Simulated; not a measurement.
# AlTlCl4: from a guess to a relaxed structure, part 2 of 4

Aim: relax a trial structure of AlTlCl4 and see where it ends.

DFT PBE, scalar-relativistic, plane waves, PAW.

## Step 3: A loose first relaxation

input.yaml, as its differences from that of step 2:

```diff
@@ -25 +25,6 @@
   eigenvalues: true
+relax:
+  adjacent_minimum: "off"
+  f_tol: 0.04
+  max_steps: 70
+  cell: { stress_tol: 0.4 }
```

Started as:

```console
$ dft run input.yaml --threads 1 --pin off --max-ram 2560MiB --backend cpu --events-out ev --progress --plain --runs-dir out
```

What it wrote:

```text
Warning: RAYON_NUM_THREADS=1 ignored (pool sized by the plan → 1); use --threads N
Engine: dft, x86_64-unknown-linux-gnu
Pseudopotentials: kind: paw
Pseudopotential: Al, paw, valence charge 3, recommended cutoff 420 eV (normal), Al.paw
Pseudopotential: Tl, paw, valence charge 13, recommended cutoff 420 eV (normal), Tl.paw
Pseudopotential: Cl, paw, valence charge 7, recommended cutoff 420 eV (normal), Cl.paw
Functional definition: PBE
  parameter kappa = 0.804
  parameter beta = 0.06672455060314922
  exchange = pbe_x(kappa = kappa, mu = beta*pi^2/3)
  correlation = pbe_c(beta = beta)
Crystal: 6 atoms, lattice volume = 160.257 Å³
Basis set: ecut = 420 eV, 3121 PW (Γ), exchange–correlation on 90×90×60 points (8 copies of the dense FFT grid, shifted against one another)
Bands: 28, of which v1, the nominal top of the filled ones, is band 22 counted from 1 (21 counted from 0)
Symmetry: 8 space group operations
Space group: Cmmm (ITA 65), of the structure as read, at distance tolerance 5.4e-5 Å
k-points: 21 of 64
Non-local potential: Al, projectors of the file, l = 0: 2, l = 1: 2, l = 2: 1
Non-local potential: Tl, projectors of the file, l = 0: 2, l = 1: 2, l = 2: 2, l = 3: 1
Non-local potential: Cl, projectors of the file, l = 0: 2, l = 1: 2, l = 2: 2
PAW form: soft (Blöchl's): semilocal exchange-correlation on the pseudo side does not see the compensation charge
PAW one-centre angular grid: Al, 110 points (default); XC on 64 Gauss nodes
PAW one-centre angular grid: Tl, 590 points (default); XC on 64 Gauss nodes
PAW one-centre angular grid: Cl, 110 points (default); XC on 64 Gauss nodes
Initial density: superposition of atomic densities (neutral atoms: chi_scale 0, normalization atom), corrected by the library's trained network
Initial wavefunctions: pseudopotential atomic-orbital guess
Functional: x = pbe(κ = 0.804, μ = 0.2195149727645171), c = pbe(β = 0.06672455060314922)
SCF iter   1: F=—  HF=-16304.010991 eV  |F-HF|=—  |Δ(HF+E_count)|=         —  Δρ=2.72e-3  dr2=2.16e-2  ethr=1.77e-3  ⟨swp⟩=6.4  Hψ=2873  notcnv=0  defer=3
preconditioner: auto → LDOS  [insulator: Δε(μ)=0.113 eV  Ē_g=11.505 eV  σ=0.100 eV  W_gap=0.51  n_scr=30 (ndim 8)  ℏωp=19.5 eV  f_vac=0.078  D(μ)=2.01/eV (n_scr^D=8)  ε∞_Penn≈3.9  β→1.0]
SCF iter   2: F=—  HF=-16304.006097 eV  |F-HF|=—  |Δ(HF+E_count)|=   4.89e-3  Δρ=1.83e-3  dr2=1.02e-2  ethr=4.90e-5  ⟨swp⟩=2.0  Hψ=1105  notcnv=0  defer=5
SCF iter   3: F=—  HF=-16304.003723 eV  |F-HF|=—  |Δ(HF+E_count)|=   2.37e-3  Δρ=7.78e-4  dr2=1.29e-3  ethr=2.33e-5  ⟨swp⟩=2.2  Hψ=940  notcnv=0  defer=5
SCF iter   4: F=—  HF=-16304.003350 eV  |F-HF|=—  |Δ(HF+E_count)|=   3.73e-4  Δρ=2.02e-4  dr2=1.30e-4  ethr=2.93e-6  ⟨swp⟩=2.0  Hψ=860  notcnv=0  defer=5
SCF iter   5: F=—  HF=-16304.003317 eV  |F-HF|=—  |Δ(HF+E_count)|=   3.25e-5  Δρ=4.45e-5  dr2=6.26e-6  ethr=2.95e-7  ⟨swp⟩=2.0  Hψ=817  notcnv=0  defer=5
SCF iter   6: F=—  HF=-16304.003295 eV  |F-HF|=—  |Δ(HF+E_count)|=   2.23e-5  Δρ=1.55e-5  dr2=6.64e-7  ethr=1.42e-8  ⟨swp⟩=2.3  Hψ=1037  notcnv=0  defer=5
SCF iter   7: F=-16304.003295 eV  HF=-16304.003295 eV  |F-HF|=4.47e-9  |Δ(HF+E_count)|=   1.13e-7  Δρ=4.00e-6  dr2=2.19e-8  ethr=2.27e-10  ⟨swp⟩=10.0  Hψ=2862  notcnv=0
SCF 1 converged in 7 iterations: F = -16304.003295 eV  dr2 = 2.19e-8
relax step   1: F+E_penalty+E_count = -16304.00329506 eV  Δ(F+E_penalty+E_count) = +0.000e0 eV  max|allowed force component| = 2.683e0 eV/Å  Δτ_max = 0.0000 Å  P = +2.744 GPa  Ω = 160.257 Å³  (7 SCF iters, dr2 threshold 1.00e-7 eV, accepted)
Crystal: 6 atoms, lattice volume = 163.814 Å³
Basis set: ecut = 420 eV, 3249 PW (Γ), exchange–correlation on 90×90×60 points (8 copies of the dense FFT grid, shifted against one another)
Initial density: handed on by an earlier stage of this run
Initial wavefunctions: those handed on with the density
iter 1 solved again at ethr=5.09e-4 eV; its pass at ethr=3.10e-3 eV (dr2=2.24e-1 eV) is discarded
SCF iter   1: F=—  HF=-16305.705359 eV  |F-HF|=—  |Δ(HF+E_count)|=         —  Δρ=1.03e-2  dr2=2.11e-1  ethr=5.09e-4  ⟨swp⟩=1.0  Hψ=3264  notcnv=0
preconditioner: auto → Resta (q_TF=auto, 2.192 Å⁻¹)  ε∞=3.7  [insulator: Δε(μ)=1.021 eV  Ē_g=11.614 eV  σ=0.100 eV  W_gap=1.00  n_scr=30 (ndim 8)  ℏωp=19.2 eV  f_vac=0.087  D(μ)=0.00/eV (n_scr^D=0)  ε∞_Penn≈3.7]
SCF iter   2: F=—  HF=-16305.657642 eV  |F-HF|=—  |Δ(HF+E_count)|=   4.77e-2  Δρ=5.72e-3  dr2=4.74e-2  ethr=4.79e-4  ⟨swp⟩=2.4  Hψ=752  notcnv=0
SCF iter   3: F=—  HF=-16305.646004 eV  |F-HF|=—  |Δ(HF+E_count)|=   1.16e-2  Δρ=9.28e-4  dr2=1.87e-3  ethr=1.08e-4  ⟨swp⟩=2.7  Hψ=1016  notcnv=0
SCF iter   4: F=—  HF=-16305.645851 eV  |F-HF|=—  |Δ(HF+E_count)|=   1.53e-4  Δρ=2.88e-4  dr2=1.79e-4  ethr=4.26e-6  ⟨swp⟩=2.6  Hψ=1035  notcnv=0  defer=2
SCF iter   5: F=—  HF=-16305.645879 eV  |F-HF|=—  |Δ(HF+E_count)|=   2.75e-5  Δρ=7.74e-5  dr2=1.89e-5  ethr=4.06e-7  ⟨swp⟩=2.0  Hψ=842  notcnv=0  defer=3
SCF iter   6: F=—  HF=-16305.645883 eV  |F-HF|=—  |Δ(HF+E_count)|=   4.40e-6  Δρ=2.48e-5  dr2=1.75e-6  ethr=4.30e-8  ⟨swp⟩=2.0  Hψ=830  notcnv=0  defer=3
SCF iter   7: F=-16305.645885 eV  HF=-16305.645885 eV  |F-HF|=4.66e-8  |Δ(HF+E_count)|=   2.42e-6  Δρ=7.61e-6  dr2=1.22e-7  ethr=1.36e-9  ⟨swp⟩=8.3  Hψ=2758  notcnv=0
SCF 2 converged in 7 iterations: F = -16305.645885 eV  dr2 = 1.22e-7
relax step   2: F+E_penalty+E_count = -16305.64588544 eV  Δ(F+E_penalty+E_count) = -1.643e0 eV  max|allowed force component| = 2.625e0 eV/Å  Δτ_max = 0.1969 Å  P = -0.054 GPa  Ω = 163.814 Å³  energy of the carried Pulay correction = -3.474e-4 eV  (7 SCF iters, dr2 threshold 6.00e-7 eV, accepted)
Crystal: 6 atoms, lattice volume = 162.818 Å³
Basis set: ecut = 420 eV, 3193 PW (Γ), exchange–correlation on 90×90×60 points (8 copies of the dense FFT grid, shifted against one another)
iter 1 solved again at ethr=1.68e-4 eV; its pass at ethr=3.10e-3 eV (dr2=7.39e-2 eV) is discarded
SCF iter   1: F=—  HF=-16306.675257 eV  |F-HF|=—  |Δ(HF+E_count)|=         —  Δρ=7.95e-3  dr2=8.16e-2  ethr=1.68e-4  ⟨swp⟩=1.0  Hψ=3294  notcnv=0
preconditioner: auto → Resta (q_TF=auto, 2.194 Å⁻¹)  ε∞=3.7  [insulator: Δε(μ)=1.932 eV  Ē_g=11.684 eV  σ=0.100 eV  W_gap=1.00  n_scr=30 (ndim 8)  ℏωp=19.3 eV  f_vac=0.098  D(μ)=0.00/eV (n_scr^D=0)  ε∞_Penn≈3.7]
SCF iter   2: F=—  HF=-16306.659494 eV  |F-HF|=—  |Δ(HF+E_count)|=   1.58e-2  Δρ=3.86e-3  dr2=1.41e-2  ethr=1.68e-4  ⟨swp⟩=2.1  Hψ=787  notcnv=0
SCF iter   3: F=—  HF=-16306.658116 eV  |F-HF|=—  |Δ(HF+E_count)|=   1.38e-3  Δρ=7.87e-4  dr2=6.32e-4  ethr=3.20e-5  ⟨swp⟩=2.3  Hψ=813  notcnv=0
SCF iter   4: F=—  HF=-16306.658256 eV  |F-HF|=—  |Δ(HF+E_count)|=   1.40e-4  Δρ=1.17e-4  dr2=2.52e-5  ethr=1.44e-6  ⟨swp⟩=2.6  Hψ=970  notcnv=0
SCF iter   5: F=—  HF=-16306.658262 eV  |F-HF|=—  |Δ(HF+E_count)|=   6.38e-6  Δρ=3.42e-5  dr2=2.16e-6  ethr=5.72e-8  ⟨swp⟩=2.1  Hψ=983  notcnv=0
SCF iter   6: F=-16306.658265 eV  HF=-16306.658265 eV  |F-HF|=1.27e-7  |Δ(HF+E_count)|=   3.04e-6  Δρ=7.38e-6  dr2=1.14e-7  ethr=1.36e-9  ⟨swp⟩=6.7  Hψ=2656  notcnv=0
the search or the solves at the SCF's close seem to have found levels that the self-consistency loop had missed (the run counts 1). By its estimate they hold under 1e-12 electrons; where the run keeps them, the occupations were computed again with them
SCF 3 converged in 6 iterations: F = -16306.658265 eV  dr2 = 1.14e-7
relax step   3: F+E_penalty+E_count = -16306.65826507 eV  Δ(F+E_penalty+E_count) = -1.012e0 eV  max|allowed force component| = 1.398e0 eV/Å  Δτ_max = 0.1951 Å  P = +0.672 GPa  Ω = 162.818 Å³  energy of the carried Pulay correction = -2.509e-4 eV  (6 SCF iters, dr2 threshold 6.00e-7 eV, accepted)
Crystal: 6 atoms, lattice volume = 165.317 Å³
Basis set: ecut = 420 eV, 3261 PW (Γ), exchange–correlation on 90×90×60 points (8 copies of the dense FFT grid, shifted against one another)
iter 1 solved again at ethr=3.74e-4 eV; its pass at ethr=3.10e-3 eV (dr2=1.65e-1 eV) is discarded
SCF iter   1: F=—  HF=-16307.027718 eV  |F-HF|=—  |Δ(HF+E_count)|=         —  Δρ=8.13e-3  dr2=1.67e-1  ethr=3.74e-4  ⟨swp⟩=1.0  Hψ=3570  notcnv=0
preconditioner: auto → Resta (q_TF=auto, 2.188 Å⁻¹)  ε∞=3.6  [insulator: Δε(μ)=2.461 eV  Ē_g=11.817 eV  σ=0.100 eV  W_gap=1.00  n_scr=34 (ndim 8)  ℏωp=19.2 eV  f_vac=0.119  D(μ)=0.00/eV (n_scr^D=0)  ε∞_Penn≈3.6]
SCF iter   2: F=—  HF=-16306.988561 eV  |F-HF|=—  |Δ(HF+E_count)|=   3.92e-2  Δρ=3.77e-3  dr2=2.47e-2  ethr=3.74e-4  ⟨swp⟩=2.2  Hψ=921  notcnv=0
SCF iter   3: F=—  HF=-16306.983550 eV  |F-HF|=—  |Δ(HF+E_count)|=   5.01e-3  Δρ=9.40e-4  dr2=1.32e-3  ethr=5.61e-5  ⟨swp⟩=2.0  Hψ=811  notcnv=0
SCF iter   4: F=—  HF=-16306.983546 eV  |F-HF|=—  |Δ(HF+E_count)|=   3.89e-6  Δρ=1.35e-4  dr2=5.02e-5  ethr=2.99e-6  ⟨swp⟩=2.3  Hψ=921  notcnv=0
SCF iter   5: F=—  HF=-16306.983577 eV  |F-HF|=—  |Δ(HF+E_count)|=   3.06e-5  Δρ=3.89e-5  dr2=3.68e-6  ethr=1.14e-7  ⟨swp⟩=2.0  Hψ=854  notcnv=0
SCF iter   6: F=-16306.983580 eV  HF=-16306.983580 eV  |F-HF|=2.41e-7  |Δ(HF+E_count)|=   3.14e-6  Δρ=8.94e-6  dr2=1.83e-7  ethr=1.36e-9  ⟨swp⟩=7.6  Hψ=2810  notcnv=0
SCF 4 converged in 6 iterations: F = -16306.983580 eV  dr2 = 1.83e-7
relax step   4: F+E_penalty+E_count = -16306.98357999 eV  Δ(F+E_penalty+E_count) = -3.253e-1 eV  max|allowed force component| = 6.956e-1 eV/Å  Δτ_max = 0.1950 Å  P = +2.366 GPa  Ω = 165.317 Å³  energy of the carried Pulay correction = -4.920e-4 eV  (6 SCF iters, dr2 threshold 6.00e-7 eV, accepted)
Crystal: 6 atoms, lattice volume = 170.833 Å³
Basis set: ecut = 420 eV, 3345 PW (Γ), exchange–correlation on 90×90×60 points (8 copies of the dense FFT grid, shifted against one another)
iter 1 solved again at ethr=5.02e-5 eV; its pass at ethr=3.10e-3 eV (dr2=2.21e-2 eV) is discarded
SCF iter   1: F=—  HF=-16307.215296 eV  |F-HF|=—  |Δ(HF+E_count)|=         —  Δρ=3.03e-3  dr2=2.32e-2  ethr=5.02e-5  ⟨swp⟩=1.4  Hψ=3632  notcnv=0
preconditioner: auto → Resta (q_TF=auto, 2.176 Å⁻¹)  ε∞=3.6  [insulator: Δε(μ)=2.353 eV  Ē_g=11.759 eV  σ=0.100 eV  W_gap=1.00  n_scr=38 (ndim 8)  ℏωp=18.8 eV  f_vac=0.133  D(μ)=0.00/eV (n_scr^D=0)  ε∞_Penn≈3.6]
SCF iter   2: F=—  HF=-16307.209000 eV  |F-HF|=—  |Δ(HF+E_count)|=   6.30e-3  Δρ=1.59e-3  dr2=6.48e-3  ethr=5.02e-5  ⟨swp⟩=2.0  Hψ=944  notcnv=0
SCF iter   3: F=—  HF=-16307.207152 eV  |F-HF|=—  |Δ(HF+E_count)|=   1.85e-3  Δρ=2.90e-4  dr2=3.03e-4  ethr=1.47e-5  ⟨swp⟩=2.2  Hψ=879  notcnv=0
SCF iter   4: F=—  HF=-16307.207166 eV  |F-HF|=—  |Δ(HF+E_count)|=   1.41e-5  Δρ=8.64e-5  dr2=1.89e-5  ethr=6.90e-7  ⟨swp⟩=2.0  Hψ=882  notcnv=0
SCF iter   5: F=—  HF=-16307.207179 eV  |F-HF|=—  |Δ(HF+E_count)|=   1.30e-5  Δρ=2.49e-5  dr2=1.57e-6  ethr=4.28e-8  ⟨swp⟩=2.0  Hψ=1012  notcnv=0
SCF iter   6: F=-16307.207180 eV  HF=-16307.207180 eV  |F-HF|=1.34e-7  |Δ(HF+E_count)|=   8.56e-7  Δρ=5.92e-6  dr2=1.13e-7  ethr=1.36e-9  ⟨swp⟩=6.4  Hψ=2685  notcnv=0
SCF 5 converged in 6 iterations: F = -16307.207180 eV  dr2 = 1.13e-7
relax step   5: F+E_penalty+E_count = -16307.20717978 eV  Δ(F+E_penalty+E_count) = -2.236e-1 eV  max|allowed force component| = 9.040e-2 eV/Å  Δτ_max = 0.0112 Å  P = +0.408 GPa  Ω = 170.833 Å³  energy of the carried Pulay correction = -1.011e-3 eV  (6 SCF iters, dr2 threshold 6.00e-7 eV, accepted)
Crystal: 6 atoms, lattice volume = 174.364 Å³
Basis set: ecut = 420 eV, 3405 PW (Γ), exchange–correlation on 90×90×60 points (8 copies of the dense FFT grid, shifted against one another)
iter 1 solved again at ethr=6.37e-5 eV; its pass at ethr=3.10e-3 eV (dr2=2.80e-2 eV) is discarded
SCF iter   1: F=—  HF=-16307.301101 eV  |F-HF|=—  |Δ(HF+E_count)|=         —  Δρ=3.37e-3  dr2=2.82e-2  ethr=6.37e-5  ⟨swp⟩=1.0  Hψ=3745  notcnv=0
preconditioner: auto → Resta (q_TF=auto, 2.169 Å⁻¹)  ε∞=3.5  [insulator: Δε(μ)=2.219 eV  Ē_g=11.792 eV  σ=0.100 eV  W_gap=1.00  n_scr=38 (ndim 8)  ℏωp=18.7 eV  f_vac=0.147  D(μ)=0.00/eV (n_scr^D=0)  ε∞_Penn≈3.5]
SCF iter   2: F=—  HF=-16307.295227 eV  |F-HF|=—  |Δ(HF+E_count)|=   5.87e-3  Δρ=1.85e-3  dr2=7.52e-3  ethr=6.37e-5  ⟨swp⟩=1.8  Hψ=774  notcnv=0
SCF iter   3: F=—  HF=-16307.293691 eV  |F-HF|=—  |Δ(HF+E_count)|=   1.54e-3  Δρ=3.15e-4  dr2=3.36e-4  ethr=1.71e-5  ⟨swp⟩=2.7  Hψ=972  notcnv=0
SCF iter   4: F=—  HF=-16307.293650 eV  |F-HF|=—  |Δ(HF+E_count)|=   4.09e-5  Δρ=9.43e-5  dr2=2.28e-5  ethr=7.65e-7  ⟨swp⟩=2.1  Hψ=850  notcnv=0
SCF iter   5: F=—  HF=-16307.293664 eV  |F-HF|=—  |Δ(HF+E_count)|=   1.34e-5  Δρ=2.34e-5  dr2=1.56e-6  ethr=5.17e-8  ⟨swp⟩=2.1  Hψ=870  notcnv=0
SCF iter   6: F=-16307.293665 eV  HF=-16307.293665 eV  |F-HF|=1.33e-7  |Δ(HF+E_count)|=   9.34e-7  Δρ=6.14e-6  dr2=1.22e-7  ethr=1.36e-9  ⟨swp⟩=6.7  Hψ=2646  notcnv=0
SCF 6 converged in 6 iterations: F = -16307.293665 eV  dr2 = 1.22e-7
relax step   6: F+E_penalty+E_count = -16307.29366484 eV  Δ(F+E_penalty+E_count) = -8.649e-2 eV  max|allowed force component| = 1.354e-1 eV/Å  Δτ_max = 0.0506 Å  P = -0.032 GPa  Ω = 174.364 Å³  energy of the carried Pulay correction = -1.335e-3 eV  (6 SCF iters, dr2 threshold 6.00e-7 eV, accepted)
Crystal: 6 atoms, lattice volume = 174.230 Å³
Basis set: ecut = 420 eV, 3393 PW (Γ), exchange–correlation on 90×90×60 points (8 copies of the dense FFT grid, shifted against one another)
iter 1 solved again at ethr=2.58e-6 eV; its pass at ethr=3.10e-3 eV (dr2=1.14e-3 eV) is discarded
SCF iter   1: F=—  HF=-16307.299125 eV  |F-HF|=—  |Δ(HF+E_count)|=         —  Δρ=7.26e-4  dr2=1.19e-3  ethr=2.58e-6  ⟨swp⟩=3.0  Hψ=3147  notcnv=0
preconditioner: auto → Resta (q_TF=auto, 2.169 Å⁻¹)  ε∞=3.5  [insulator: Δε(μ)=2.210 eV  Ē_g=11.807 eV  σ=0.100 eV  W_gap=1.00  n_scr=38 (ndim 8)  ℏωp=18.7 eV  f_vac=0.145  D(μ)=0.00/eV (n_scr^D=0)  ε∞_Penn≈3.5]
SCF iter   2: F=—  HF=-16307.298871 eV  |F-HF|=—  |Δ(HF+E_count)|=   2.54e-4  Δρ=3.51e-4  dr2=1.96e-4  ethr=2.58e-6  ⟨swp⟩=2.0  Hψ=777  notcnv=0
SCF iter   3: F=—  HF=-16307.298773 eV  |F-HF|=—  |Δ(HF+E_count)|=   9.82e-5  Δρ=8.24e-5  dr2=1.15e-5  ethr=4.44e-7  ⟨swp⟩=2.0  Hψ=780  notcnv=0
SCF iter   4: F=-16307.298772 eV  HF=-16307.298772 eV  |F-HF|=1.11e-7  |Δ(HF+E_count)|=   1.02e-6  Δρ=1.27e-5  dr2=5.79e-7  ethr=1.36e-9  ⟨swp⟩=5.7  Hψ=2962  notcnv=0
SCF 7 converged in 4 iterations: F = -16307.298772 eV  dr2 = 5.79e-7
relax step   7: F+E_penalty+E_count = -16307.29877194 eV  Δ(F+E_penalty+E_count) = -5.107e-3 eV  max|allowed force component| = 2.786e-2 eV/Å  Δτ_max = 0.0162 Å  P = -0.131 GPa  Ω = 174.230 Å³  energy of the carried Pulay correction = -1.322e-3 eV  (4 SCF iters, dr2 threshold 6.00e-7 eV, accepted)
Basis set: ecut = 420 eV, 3393 PW (Γ), exchange–correlation on 96×96×50 points (8 copies of the dense FFT grid, shifted against one another)
Initial wavefunctions: pseudopotential atomic-orbital guess (no wavefunctions were taken with the density)
iter 1 solved again at ethr=5.22e-7 eV; its pass at ethr=3.10e-3 eV (dr2=2.30e-4 eV) is discarded
SCF iter   1: F=—  HF=-16307.302355 eV  |F-HF|=—  |Δ(HF+E_count)|=         —  Δρ=1.59e-4  dr2=5.69e-6  ethr=5.22e-7  ⟨swp⟩=3.0  Hψ=4520  notcnv=0
preconditioner: auto → Resta (q_TF=auto, 2.169 Å⁻¹)  ε∞=3.5  [insulator: Δε(μ)=2.220 eV  Ē_g=11.804 eV  σ=0.100 eV  W_gap=1.00  n_scr=38 (ndim 8)  ℏωp=18.7 eV  f_vac=0.143  D(μ)=0.00/eV (n_scr^D=0)  ε∞_Penn≈3.5]
SCF iter   2: F=—  HF=-16307.302708 eV  |F-HF|=—  |Δ(HF+E_count)|=   3.53e-4  Δρ=8.24e-5  dr2=1.46e-6  ethr=1.29e-8  ⟨swp⟩=2.0  Hψ=912  notcnv=0
SCF iter   3: F=—  HF=-16307.302809 eV  |F-HF|=—  |Δ(HF+E_count)|=   1.01e-4  Δρ=5.04e-6  dr2=2.86e-8  ethr=3.33e-9  ⟨swp⟩=2.0  Hψ=1047  notcnv=0
SCF iter   4: F=—  HF=-16307.302809 eV  |F-HF|=—  |Δ(HF+E_count)|=   1.05e-7  Δρ=1.21e-6  dr2=4.98e-9  ethr=8.73e-12  ⟨swp⟩=6.8  Hψ=2670  notcnv=0
SCF iter   5: F=-16307.302809 eV  HF=-16307.302809 eV  |F-HF|=1.20e-10  |Δ(HF+E_count)|=   1.08e-8  Δρ=3.09e-7  dr2=3.26e-10  ethr=8.73e-12  ⟨swp⟩=4.1  Hψ=1925  notcnv=0
SCF 8 converged in 5 iterations: F = -16307.302809 eV  dr2 = 3.26e-10
relax step   8: F+E_penalty+E_count = -16307.30280946 eV  Δ(F+E_penalty+E_count) = -4.038e-3 eV  max|allowed force component| = 2.677e-2 eV/Å  Δτ_max = 0.0000 Å  P = -0.103 GPa  Ω = 174.230 Å³  stress off target by 3.37e-1 GPa  SCF on the basis re-selected at this cell (its energy is not comparable with the rows above)  (5 SCF iters)
basis re-selected at this cell: Δ(F+E_penalty+E_count) = -4.038e-3 eV, ΔP = +0.028 GPa vs the last step (what re-selecting the basis moved, of the pressure what is left beyond the Pulay correction that the steps carried, after the strain that the cell walked since its last selection, with what the two solves' SCF thresholds leave and, on support functions, any second-order correction that the steps lacked; it is no measure of the basis error at this ecutwfc). The dense FFT grid was sized anew with the basis: this SCF ran on 48×48×25 points, the steps before it on 45×45×30, so part of this shift can come from that change (see relax.cell in the input reference). This SCF's stress stands 3.37e-1 GPa from its target on what of the cell is left free (relax.cell.stress_tol is 4.00e-1 GPa) and its largest allowed force component is 2.68e-2 eV/Å (relax.f_tol is 4.00e-2 eV/Å): within both
SCF converged after 5 iterations
Free energy (F): -16307.302809 eV
Harris-Foulkes:  -16307.302809 eV  (|F-HF|=1.20e-10)
Internal energy: -16307.302809 eV  (E = F + TS)
E sigma→0 (E₀):  -16307.302809 eV
Fermi energy:    2.861260 eV
--- Per-component energies (eV) ---
  E_band       = -182.555911
  E_kinetic    = 999.939981
  E_local      = -2409.324319  (includes V_loc(G=0)·N_el)
  E_nonlocal   = 440.510457
  E_hartree    = 852.570008
  E_xc         = -699.373243
  E_vxc        = -659.295583  (∫ρ·V_xc dr)
  E_paw        = -13265.735717  (= ΣΔE_a)
  E_vpaw       = -259.526463  (= ΣTr[D̂ρ^β])
  E_aug_tail   = 0.000390  (compensation charges beyond the density's cutoff)
  E_ewald      = -2225.890366
  E_smearing   = -0.000000  (= −TS)
  E_closure    = 0.000000  (closes the sum)
  Σ components = -16307.302809   (vs F -16307.302809, Δ=0.00e0)
--- Forces (eV/Å), atoms counted from 1 ---
  atom   1  Al     0.00000000     0.00000000     0.00000000
  atom   2  Tl     0.00000000     0.00000000     0.00000000
  atom   3  Cl     0.00000000     0.02676919     0.00000000
  atom   4  Cl     0.00000000    -0.02676919     0.00000000
  atom   5  Cl     0.01468757     0.00000000     0.00000000
  atom   6  Cl    -0.01468757     0.00000000     0.00000000
  max |Σ_I F_I| component: 0.00e0 eV/Å
--- Stress (GPa, compression-positive) ---
        0.288197       0.000000       0.000000
        0.000000      -0.337428       0.000000
        0.000000       0.000000      -0.259610
  P = ⅓ Tr σ = -0.1029 GPa (-1.029 kbar)
--- Band table (eV; the first three rows and the last of 21) ---
  k-point 0: bands = ["-12.7898", "-12.0042", "-11.6613", "-11.4151", "-8.0263", "-7.8005", "-7.7608", "-7.7422", "-7.7261", "-3.9335", "-1.7912", "-1.3609", "-0.8076", "-0.6402", "-0.4586", "-0.0008", "0.1655", "0.8002", "0.9732", "1.2319", "1.4557", "1.5964", "5.8613", "6.2718", "6.8593", "8.1605", "8.7276", "8.7678"]
  k-point 1: bands = ["-12.5465", "-11.8956", "-11.5865", "-11.4561", "-7.8818", "-7.8508", "-7.8018", "-7.7352", "-7.7331", "-3.6638", "-1.9532", "-1.4401", "-1.3675", "-1.2237", "-0.2935", "-0.1863", "-0.1006", "0.1436", "1.1047", "1.2899", "1.3000", "1.3293", "6.3899", "6.7674", "7.1752", "7.3842", "9.1491", "9.5167"]
  k-point 2: bands = ["-12.1999", "-11.7805", "-11.5955", "-11.5095", "-7.9002", "-7.8380", "-7.7733", "-7.7283", "-7.7068", "-3.6330", "-2.1103", "-1.9965", "-1.4937", "-0.9357", "-0.9075", "-0.4087", "0.1335", "0.5007", "0.6019", "1.0001", "1.1204", "1.3813", "4.7056", "6.6932", "7.6619", "7.8183", "9.9508", "10.0039"]
  k-point 20: bands = ["-12.1947", "-11.7853", "-11.5855", "-11.5177", "-7.9005", "-7.8374", "-7.7706", "-7.7277", "-7.7064", "-3.7206", "-2.5305", "-2.0716", "-1.1067", "-0.8891", "-0.6923", "-0.1091", "0.1340", "0.6150", "0.7907", "0.9556", "1.1155", "1.2010", "3.9700", "7.2307", "7.4288", "7.5524", "8.9423", "9.3981"]
--- Relaxed structure (7 steps of the walk, 7 accepted, 1 SCFs on fresh bases) ---
  F+E_penalty+E_count = -16307.30280946 eV   max|allowed force component| = 2.677e-2 eV/Å   (the final SCF, on the basis selected at the relaxed cell)
  cell:  # Å, volume = 174.2301 Å³
    - [4.890210527497771, -4.817092499341346, 0.0]
    - [4.890210527497771, 4.817092499341346, 0.0]
    - [0.0, 0.0, 3.698117159292373]
  atoms:
    - { symbol: Al, position: [-8.150840812391955e-21, -8.150840812391955e-21, 0.0] }
    - { symbol: Tl, position: [0.5, 0.5, 0.49999999999999994] }
    - { symbol: Cl, position: [0.7663383957342649, 0.23366160426573518, 0.0] }
    - { symbol: Cl, position: [0.23366160426573518, 0.7663383957342649, 0.0] }
    - { symbol: Cl, position: [0.8356487639770104, 0.8356487639770104, 0.49999999999999994] }
    - { symbol: Cl, position: [0.16435123602298962, 0.16435123602298962, 0.49999999999999994] }
```

It took 1.7 min on 1 thread of Intel Xeon at 2.50GHz (Skylake/Cascade Lake), shared host; peak memory 0.46 GiB.

Step by step:

| step | energy from step 1 (eV/cell) | largest force component (eV/Å) | pressure (GPa) | volume (Å³) |
| --- | --- | --- | --- | --- |
| 1 | 0.0000 | 2.6825 | 2.74 | 160.26 |
| 2 | -1.6426 | 2.6248 | -0.05 | 163.81 |
| 3 | -2.6550 | 1.3984 | 0.67 | 162.82 |
| 4 | -2.9803 | 0.6956 | 2.37 | 165.32 |
| 5 | -3.2039 | 0.0904 | 0.41 | 170.83 |
| 6 | -3.2904 | 0.1353 | -0.03 | 174.36 |
| 7 | -3.2955 | 0.0279 | -0.13 | 174.23 |
| 8 | -3.2995 | 0.0268 | -0.10 | 174.23 |

Step 1 is the start. Step 8 repeats the geometry before it on a plane-wave basis chosen anew for that cell, so its energy need not be comparable with the rows above.

Lengths and angles in the start's conventional setting:

|  | before | after | change |
| --- | --- | --- | --- |
| a (Å) | 8.868 | 9.634 | +8.6 % |
| b (Å) | 8.868 | 9.780 | +10.3 % |
| c (Å) | 4.076 | 3.698 | -9.3 % |
| volume (Å³/atom) | 26.71 | 29.04 | +8.7 % |
| shortest distance (Å) | 2.673 | 2.251 | -15.8 % |
| space group (0.01 Å) | Cmmm | Cmmm | same |


The run keeps the 8 symmetry operations of the start, so it could not have lowered the symmetry.

(Part 2 of 4 ends here.)
